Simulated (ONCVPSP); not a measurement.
**Pseudopotential generation for lanthanum: ONCV, PBE**

Task: generate the file, and judge it by its errors in other configurations, its logarithmic derivatives, its ghosts and its cutoff.

Method: ONCVPSP 4.0.1.1 (patched build), PBE, scalar-relativistic.

### Step 1. The design

The settings as typed:

```json
{
  "element": "lanthanum (La, Z = 57)",
  "type": "optimised norm-conserving Vanderbilt (ONCV)",
  "frozen core": "[Kr] 4d10",
  "valence charge": "11",
  "reference configuration": "5s2 5p6 5d1 6s2",
  "partial waves": "5s+6s: rc 2.50 bohr, ncon 4, nbas 7, qcut 4.9 1/bohr, 2 projectors; 5p: rc 1.75 bohr, ncon 5, nbas 10, qcut 4.2 1/bohr, 1 projector; 5d: rc 2.75 bohr, ncon 3, nbas 8, qcut 4 1/bohr, 3 projectors, debl 3.7 Ha; f scattering state at 0.13 Ha: rc 2.15 bohr, ncon 4, nbas 8, qcut 5.9 1/bohr, 1 projector",
  "local potential": "polynomial inside 1.25 bohr (lpopt 5, dvloc0 0 Ha)",
  "core correction": "Teter function, fcfact 3.75, rcfact 1.45"
}
```

### Step 2. Generating the potential

Input file La.dat:

```
# ATOM AND REFERENCE CONFIGURATION
# atsym  z   nc   nv     iexc    psfile
  La 57.00    9    4        4      upf
#
#   n    l    f
    1    0    2.00
    2    0    2.00
    2    1    6.00
    3    0    2.00
    3    1    6.00
    3    2   10.00
    4    0    2.00
    4    1    6.00
    4    2   10.00
    5    0    2.00
    5    1    6.00
    5    2    1.00
    6    0    2.00
#
# PSEUDOPOTENTIAL AND OPTIMIZATION
# lmax
    3
#
#   l,   rc,      ep,       ncon, nbas, qcut
    0    2.50    0.00    4    7    4.90
    1    1.75    0.00    5   10    4.20
    2    2.75    0.00    3    8    4.00
    3    2.15    0.13    4    8    5.90
#
# LOCAL POTENTIAL
# lloc, lpopt,  rc(5),   dvloc0
    4    5    1.25    0.00
#
# VANDERBILT-KLEINMAN-BYLANDER PROJECTORs
# l, nproj, debl
    0    2    3.70
    1    1    3.10
    2    3    3.70
    3    1    2.40
#
# MODEL CORE CHARGE
# icmod, fcfact, rcfact
    3    3.75    1.45
#
# LOG DERIVATIVE ANALYSIS
# epsh1, epsh2, depsh
   -3.00    5.00    0.02
#
# OUTPUT GRID
# rlmax, drl
    6.00    0.01
#
# TEST CONFIGURATIONS
# ncnf
    4
# nvcnf
#   n    l    f
    4
    5    0    2.00
    5    1    6.00
    5    2    1.00
    6    0    1.00
#
    4
    5    0    2.00
    5    1    6.00
    5    2    1.00
    6    0    0.00
#
    4
    5    0    2.00
    5    1    6.00
    5    2    0.00
    6    0    0.00
#
    5
    5    0    2.00
    5    1    6.00
    5    2    1.00
    6    0    1.00
    6    1    1.00
#
```

On the command line:

```
$ oncvpsp.x < La.dat > La.out
```

What the program wrote to La.out (without the consistency checks and plot data):

```text
ONCVPSP  (Optimized Norm-Conservinng Vanderbilt PSeudopotential)
scalar-relativistic version 4.0.1.1, modified

#   n    l    f        energy (Ha)
    1    0    2.00    -1.4241312E+03
    2    0    2.00    -2.2670674E+02
    2    1    6.00    -2.0317999E+02
    3    0    2.00    -4.8489974E+01
    3    1    6.00    -4.0978394E+01
    3    2   10.00    -3.0189826E+01
    4    0    2.00    -9.7921650E+00
    4    1    6.00    -7.3497849E+00
    4    2   10.00    -3.8163526E+00
    5    0    2.00    -1.4304383E+00
    5    1    6.00    -8.2320022E-01
    5    2    1.00    -1.1356961E-01
    6    0    2.00    -1.3522399E-01

Reference configufation results
  iterations    25
  all-electron total energy (Ha)   -8.49328529D+03

Begin loop to  construct optimized pseudo wave functions
and semi-local pseudopoentials for all angular momenta

Calculating optimized projector #   1

 for l=   0

    Fraction of norm inside rc  0.952078
    Optimizing pswf for qcut=   4.90 a_B^-1,  ecut=  12.00 Ha
    Residual kinetic energy error=  2.87D-06 Ha

    Energy error per electron        Cutoff
         Ha          eV             Ha
         0.01000     0.27211        6.04
         0.00100     0.02721        8.27
         0.00010     0.00272        9.94
         0.00001     0.00027       11.46

Calculating optimized projector #   2

 for l=   0

    Fraction of norm inside rc  0.069761
    Optimizing pswf for qcut=   4.90 a_B^-1,  ecut=  12.00 Ha
    Residual kinetic energy error=  4.82D-06 Ha

    Energy error per electron        Cutoff
         Ha          eV             Ha
         0.01000     0.27211        4.29
         0.00100     0.02721        7.71
         0.00010     0.00272        9.79
         0.00001     0.00027       11.59

Calculating optimized projector #   1

 for l=   1

    Fraction of norm inside rc  0.511780
    Optimizing pswf for qcut=   4.19 a_B^-1,  ecut=   8.77 Ha
    Residual kinetic energy error=  9.48D-03 Ha

    Energy error per electron        Cutoff
         Ha          eV             Ha
         0.01000     0.27211        8.63
         0.00100     0.02721       50.37
         0.00010     0.00272      101.56
         0.00001     0.00027      113.90

   Wellstate for l =  2  n =  8
     eigenvalue =   3.5864
     asymptotic potential =   4.0864
     half-point radius =  4.3791

   Wellstate for l =  2  n = 10
     eigenvalue =   7.2864
     asymptotic potential =   7.7864
     half-point radius =  4.4879

Calculating optimized projector #   1

 for l=   2

    Fraction of norm inside rc  0.505942
    Optimizing pswf for qcut=   4.00 a_B^-1,  ecut=   7.98 Ha
    Residual kinetic energy error=  9.57D-06 Ha

    Energy error per electron        Cutoff
         Ha          eV             Ha
         0.01000     0.27211        4.09
         0.00100     0.02721        5.61
         0.00010     0.00272        6.83
         0.00001     0.00027        7.96

Calculating optimized projector #   2

 for l=   2

    Fraction of norm inside rc  0.205250
    Optimizing pswf for qcut=   4.00 a_B^-1,  ecut=   7.98 Ha
    Residual kinetic energy error=  5.88D-04 Ha

    Energy error per electron        Cutoff
         Ha          eV             Ha
         0.01000     0.27211        6.91
         0.00100     0.02721        7.78
         0.00010     0.00272       12.54
         0.00001     0.00027       37.85

Calculating optimized projector #   3

 for l=   2

    Fraction of norm inside rc  0.140569
    Optimizing pswf for qcut=   4.00 a_B^-1,  ecut=   7.98 Ha
    Residual kinetic energy error=  7.71D-01 Ha

    Energy error per electron        Cutoff
         Ha          eV             Ha
         0.01000     0.27211       12.43
         0.00100     0.02721       15.10
         0.00010     0.00272       46.39
         0.00001     0.00027       59.31

WARNING wellstate: localized bound state found for n= 4 l= 3
WARNING this state with energy -0.15967358
WARNING will be used for the first projector

Calculating optimized projector #   1

 for l=   3

    Fraction of norm inside rc  0.914951
    Optimizing pswf for qcut=   5.90 a_B^-1,  ecut=  17.42 Ha
    Residual kinetic energy error=  1.38D-02 Ha

    Energy error per electron        Cutoff
         Ha          eV             Ha
         0.01000     0.27211       19.03
         0.00100     0.02721       54.83
         0.00010     0.00272       66.56
         0.00001     0.00027      101.42

Construct Vanderbilt / Kleinmman-Bylander projectors

B matrix Hermiticity error, ll=   0
   1   2    8.4771E-05

  Orthonormal projector coefficients  1.0226E+01  9.2526E-01

B matrix Hermiticity error, ll=   2
   1   2    1.2584E-04
   1   3    2.8329E-04
   2   3   -2.1936E-04

  Orthonormal projector coefficients  8.6299E+00  2.2132E+00  3.4777E-01

Model core correction analysis
  based on d2Exc/dn_idn_j

d2excae - all-electron derivatives

   -2.647399D-02   -2.303823D-02   -9.196295D-03   -1.703597D-03
   -2.303823D-02   -2.298173D-02   -1.276485D-02   -2.609921D-03
   -9.196074D-03   -1.276472D-02   -1.752395D-02   -1.326966D-02
   -1.703222D-03   -2.609119D-03   -1.326585D-02   -2.348697D-02

d2excps - pseudofunction derivatives with no core correction

   -3.534779D-02   -2.606614D-02   -9.906333D-03   -2.739009D-03
   -2.606697D-02   -2.512733D-02   -1.329184D-02   -2.974157D-03
   -9.906201D-03   -1.329168D-02   -1.760747D-02   -1.338268D-02
   -2.739277D-03   -2.973385D-03   -1.337888D-02   -2.359327D-02

rms 2nd derivative error    2.570359E-03

rmatch, rhocmatch    1.2221    3.0809

Teter function model core charge with specified parameters

d2excps - pseudofunction derivatives with core correction

   -2.313485D-02   -2.027717D-02   -8.777486D-03   -1.678890D-03
   -2.027699D-02   -2.145234D-02   -1.249498D-02   -2.535973D-03
   -8.777234D-03   -1.249487D-02   -1.735311D-02   -1.327820D-02
   -1.678513D-03   -2.535164D-03   -1.327437D-02   -2.347642D-02

rms 2nd derivative error    1.352657E-03

Pseudoatom total energy  -31.888217

Diagnostic tests using Vanderbilt-Kleinman-Bylander pseudopotentials
  1 or more projectors used as specified by nproj input data

   l    rcore       rmatch      e in        delta e   norm test  slope test

   0   2.5052707   2.5813362  -1.4304383   0.0000008   1.0001130   1.0001080
   0   2.5052707   2.5813362  -0.1352240   0.0000010   1.0000193   1.0000156

   1   1.7602478   1.8136927  -0.8232002  -0.0000059   0.9999991   1.0000222

   2   2.7569085   2.8406142  -0.1135696  -0.0000055   0.9999955   0.9999288
   2   2.7569085   2.8406142   3.5864304  -0.0000068   1.0001373   1.0001373
   2   2.7569085   2.8406142   7.2864304   0.0000368   1.0002517   1.0002517

   3   2.1572732   2.2227727  -0.1596736  -0.0000025   0.9999948   0.9999940

 Testing for bound ghosts
   n   l    E NL Schr. Eq   E Basis Diag.   E Cutoff

       0                       -3.405853     30.37  WARNING - GHOST(-)
   1   0       -1.430437       -1.430425     30.37
   2   0       -0.135223       -0.117159     30.37

   2   1       -0.823206       -0.822521    127.23

   3   2       -0.113575       -0.111654     58.24

   4   3       -0.159676       -0.159279     63.80

 Testing for highly-localized positive-energy ghosts
       l    <radius>/rc     E Basis Diag.   E Cutoff

       1        0.366100       -0.399666    127.23  WARNING - GHOST(+)

Test configuration 0

   n   l     f        eae           eps        diff
   1   0  2.0000-1424.13117956
   2   0  2.0000 -226.70673945
   2   1  6.0000 -203.17998646
   3   0  2.0000  -48.48997445
   3   1  6.0000  -40.97839441
   3   2 10.0000  -30.18982646
   4   0  2.0000   -9.79216496
   4   1  6.0000   -7.34978495
   4   2 10.0000   -3.81635258
   5   0  2.0000   -1.43043826   -1.43043749    7.73D-07
   5   1  6.0000   -0.82320022   -0.82320610   -5.88D-06
   5   2  1.0000   -0.11356961   -0.11357509   -5.48D-06
   6   0  2.0000   -0.13522399   -0.13522298    1.01D-06

    Total energies and differences
      AE_ref= -8.49328529D+03  AE_tst= -8.49328529D+03  dif=  0.00D+00
      PS_ref= -3.18882166D+01  PS_tst= -3.18882166D+01  dif=  3.55D-14
      PSP excitation error= -3.55D-14

Test configuration 1

   n   l     f        eae           eps        diff
   1   0  2.0000-1424.34753378
   2   0  2.0000 -226.92230502
   2   1  6.0000 -203.39558312
   3   0  2.0000  -48.70554481
   3   1  6.0000  -41.19396476
   3   2 10.0000  -30.40536611
   4   0  2.0000  -10.00745267
   4   1  6.0000   -7.56500342
   4   2 10.0000   -4.03138876
   5   0  2.0000   -1.64426872   -1.64445669   -1.88D-04
   5   1  6.0000   -1.03637706   -1.03624120    1.36D-04
   5   2  1.0000   -0.31269927   -0.31256843    1.31D-04
   6   0  1.0000   -0.30662357   -0.30667779   -5.42D-05

    Total energies and differences
      AE_ref= -8.49328529D+03  AE_tst= -8.49306604D+03  dif=  2.19D-01
      PS_ref= -3.18882166D+01  PS_tst= -3.16689096D+01  dif=  2.19D-01
      PSP excitation error= -5.82D-05

Test configuration 2

   n   l     f        eae           eps        diff
   1   0  2.0000-1424.60227329
   2   0  2.0000 -227.17598930
   2   1  6.0000 -203.64930187
   3   0  2.0000  -48.95911438
   3   1  6.0000  -41.44753351
   3   2 10.0000  -30.65891751
   4   0  2.0000  -10.26030449
   4   1  6.0000   -7.81771601
   4   2 10.0000   -4.28376684
   5   0  2.0000   -1.89340706   -1.89363556   -2.28D-04
   5   1  6.0000   -1.28320432   -1.28272983    4.74D-04
   5   2  1.0000   -0.54013122   -0.53974177    3.89D-04

    Total energies and differences
      AE_ref= -8.49328529D+03  AE_tst= -8.49266590D+03  dif=  6.19D-01
      PS_ref= -3.18882166D+01  PS_tst= -3.12686024D+01  dif=  6.20D-01
      PSP excitation error= -2.25D-04

Test configuration 3

   n   l     f        eae           eps        diff
   1   0  2.0000-1424.99408185
   2   0  2.0000 -227.57172634
   2   1  6.0000 -204.04483573
   3   0  2.0000  -49.35267904
   3   1  6.0000  -41.84109470
   3   2 10.0000  -31.05301443
   4   0  2.0000  -10.64986060
   4   1  6.0000   -8.20691037
   4   2 10.0000   -4.67240672
   5   0  2.0000   -2.26616219   -2.26300875    3.15D-03
   5   1  6.0000   -1.64429282   -1.64225878    2.03D-03

    Total energies and differences
      AE_ref= -8.49328529D+03  AE_tst= -8.49196951D+03  dif=  1.32D+00
      PS_ref= -3.18882166D+01  PS_tst= -3.05727317D+01  dif=  1.32D+00
      PSP excitation error=  2.90D-04

Test configuration 4

psatom: WARNING lschvkbb convergence error n,l,iter=   3   1   2
ea(ii),et,emin,emax -1.984481E-01 -2.182929E-01 -2.182929E-01 -2.182929E-01
run_config: WARNING for fully non-local PS atom, stg. 2
 WARNING no output for configuration 5
```

Run time: 6.9 s. Hardware: 1 thread of Neoverse-N1, shared host.

The projector energies used in the f channel were -0.160 Ha; the program set a typed value aside.

Partial waves on a coarse radial grid (AE all-electron, PS pseudo):

| r (bohr) | 5s AE | 5s PS | 5d AE | 5d PS |
| --- | --- | --- | --- | --- |
| 0.138 | 0.1021 | 0.0822 | 0.1689 | 0.0009 |
| 0.275 | 0.2073 | 0.1696 | 0.0544 | 0.0067 |
| 0.413 | -0.3590 | 0.2671 | -0.1738 | 0.0219 |
| 0.550 | -0.5044 | 0.3736 | -0.2739 | 0.0490 |
| 0.688 | -0.2425 | 0.4872 | -0.2395 | 0.0894 |
| 0.825 | 0.1525 | 0.5993 | -0.1276 | 0.1421 |
| 0.963 | 0.5097 | 0.7026 | 0.0137 | 0.2053 |
| 1.100 | 0.7592 | 0.7865 | 0.1534 | 0.2744 |
| 1.238 | 0.9010 | 0.8444 | 0.2790 | 0.3461 |
| 1.375 | 0.9525 | 0.8709 | 0.3831 | 0.4146 |
| 1.513 | 0.9392 | 0.8655 | 0.4659 | 0.4769 |
| 1.650 | 0.8838 | 0.8310 | 0.5274 | 0.5290 |
| 1.788 | 0.8038 | 0.7726 | 0.5708 | 0.5697 |
| 1.925 | 0.7136 | 0.6985 | 0.5984 | 0.5979 |
| 2.062 | 0.6218 | 0.6161 | 0.6134 | 0.6143 |
| 2.200 | 0.5332 | 0.5318 | 0.6185 | 0.6201 |
| 2.338 | 0.4520 | 0.4518 | 0.6156 | 0.6171 |
| 2.475 | 0.3800 | 0.3800 | 0.6070 | 0.6078 |
| 2.613 | 0.3168 | 0.3167 | 0.5940 | 0.5941 |
| 2.750 | 0.2628 | 0.2628 | 0.5780 | 0.5780 |
| 2.888 | 0.2166 | 0.2166 | 0.5598 | 0.5598 |
| 3.025 | 0.1781 | 0.1781 | 0.5405 | 0.5405 |
| 3.162 | 0.1460 | 0.1459 | 0.5204 | 0.5204 |
| 3.300 | 0.1191 | 0.1191 | 0.4997 | 0.4997 |
| 3.438 | 0.0970 | 0.0969 | 0.4790 | 0.4790 |
| 3.575 | 0.0789 | 0.0789 | 0.4585 | 0.4585 |

Densities times 4π (e/bohr³); a dash where the program caps the true core:

```
r (bohr)  pseudo valence  true core  model core
   0.138          0.8048          –       11.33
   0.413           1.271          –       9.722
   0.688           1.995          –       7.122
   0.963           2.742       15.4       4.411
   1.238            3.08      2.782       2.269
   1.513           2.729     0.4737      0.9404
   1.788           1.788    0.08137      0.2976
   2.062           1.016    0.01433     0.06486
   2.338          0.5503   0.002538     0.00709
   2.613          0.3078  0.0004594   4.182e-05
   2.888          0.1862  8.454e-05   0.0002296
   3.162          0.1236  1.586e-05   0.0001334
   3.438         0.08854  2.937e-06   7.008e-06
```

### Step 3. The configuration tests of the same run

1 test gave no usable energy difference (5s2 5p6 5d1 6s1 6p1).

The tests as a table, with energies relative to 5s2 5p6 5d1 6s2.

| valence configuration | charge | ΔE all-electron (eV) | error AE − PS (meV) |
| --- | --- | --- | --- |
| 5s2 5p6 5d1 6s1 | +1 | 5.966 | -1.6 |
| 5s2 5p6 5d1 6s0 | +2 | 16.854 | -6.1 |
| 5s2 5p6 5d0 6s0 | +3 | 35.804 | +7.9 |

### Step 4. Does it scatter like the atom?

Taken from the files of the generation run. The phase is arctan(r·R′/R) of the radial function R, unwrapped, with energies in Ha. A pole is an energy at which the radial function vanishes at the test radius. The pseudo phase is shifted by a multiple of π to meet the all-electron one at the reference energy. Levels narrower than the energy grid can be missing from the poles. The last column is the largest difference on the grid between −0.5 and +0.5 Ha.

| channel | radius (bohr) | reference (Ha) | poles AE | poles PS | window around the reference with phases within 0.05 rad (Ha) | largest difference near zero (rad) |
| --- | --- | --- | --- | --- | --- | --- |
| s | 2.54 | -0.14 | -1.24, 2.88 | -1.24, 2.83 | below 4.2 | 0.000 |
| p | 1.78 | -0.82 | 1.42 | -0.42, 1.75 | -1.5 to -0.5 | 3.111 |
| d | 2.79 | -0.11 | 0.48, 3.85 | 0.48, 3.85 | the whole range | 0.000 |
| f | 2.18 | -0.16 | -0.01, 3.38 | -0.00 | -0.3 to 0.2 | 0.067 |

Phases (rad) along the scan:

| E (Ha) | p AE | p PS | s AE | s PS |
| --- | --- | --- | --- | --- |
| -2.98 | 1.077 | 1.054 | 1.323 | 1.323 |
| -2.54 | 0.938 | 0.905 | 1.268 | 1.268 |
| -2.10 | 0.673 | 0.623 | 1.134 | 1.135 |
| -1.66 | 0.128 | 0.070 | -0.086 | -0.086 |
| -1.22 | -0.603 | -0.621 | -1.585 | -1.585 |
| -0.78 | -1.049 | -1.049 | -1.776 | -1.776 |
| -0.34 | -1.267 | -4.300 | -1.944 | -1.944 |
| 0.10 | -1.389 | -4.497 | -2.307 | -2.307 |
| 0.54 | -1.468 | -4.580 | -3.455 | -3.456 |
| 0.98 | -1.525 | -4.638 | -4.252 | -4.253 |
| 1.42 | -1.571 | -4.683 | -4.486 | -4.487 |
| 1.86 | -1.611 | -4.721 | -4.590 | -4.592 |
| 2.30 | -1.650 | -4.756 | -4.653 | -4.656 |
| 2.74 | -1.690 | -4.791 | -4.699 | -4.703 |
| 3.18 | -1.737 | -4.829 | -4.739 | -4.746 |
| 3.62 | -1.798 | -4.874 | -4.779 | -4.794 |
| 4.06 | -1.885 | -4.934 | -4.829 | -4.864 |
| 4.50 | -2.031 | -5.023 | -4.905 | -5.021 |
| 4.94 | -2.334 | -5.186 | -5.071 | -5.942 |

### Step 5. Plane-wave cutoff and ghosts

Read off the output, the cutoffs (Ha) at which the residual kinetic energy of the hardest occupied pseudo-wave falls to 1 and 0.1 mHa per electron: 50 Ha and 102 Ha.

The program's own ghost test: GHOST(-) flagged for s at -92.7 eV; GHOST(+) flagged for p at -10.9 eV.

Cutoff (Ha) at which the first wave of each channel reaches a given error (Ha per electron):

```csv
error,s,p,d,f
1.0e-02,6.0,8.6,4.1,19.0
3.2e-03,7.2,18.0,4.9,39.0
1.0e-03,8.3,50.4,5.6,54.8
3.2e-04,9.1,91.2,6.3,59.2
1.0e-04,9.9,101.6,6.8,66.6
3.2e-05,10.7,108.5,7.4,81.0
1.0e-05,11.5,113.9,8.0,101.4
```

### Step 6. Summary of results

| quantity | value |
| --- | --- |
| cutoffs for 1 and 0.1 mHa per electron, occupied waves | 50 Ha and 102 Ha |
| bound ghosts | s at -92.68 eV |
| GHOST(+) flags | p at -11 eV |
| largest test error (AE − PS) | +7.9 meV, for 5s2 5p6 5d0 6s0 (1 test unsolved) |
| largest phase difference near zero energy, channels read | 3.111 rad |
| rms error of d²Exc/dn², without and with the model core | 2.57 and 1.35 mHa |
| projector energies reset by the program | f: -0.160 Ha |

A bound ghost (s) makes it unfit for use: electrons can fall into a state that the atom doesn't have. By total energies transferability is good where solved: the largest error is 7.9 meV on 35.8 eV, for 5s2 5p6 5d0 6s0. Atomic tests can pass in spite of a ghost, since they solve only for the levels asked. Of the tests 1 gave no usable energy difference, which is a warning in itself. The potential is hard: the looser tolerance needs 50 Ha. At the looser tolerance the 5p wave is the slowest; 5s needs 8 Ha. Near zero energy the largest phase difference among the channels read is 3.11 rad, in the p channel. A step near π is an extra or missing state, not a misfit of shape. The pseudo curves have a pole with no partner nearby in the atom's: p at -0.42 Ha. The program also flags highly localised states, GHOST(+) (p).
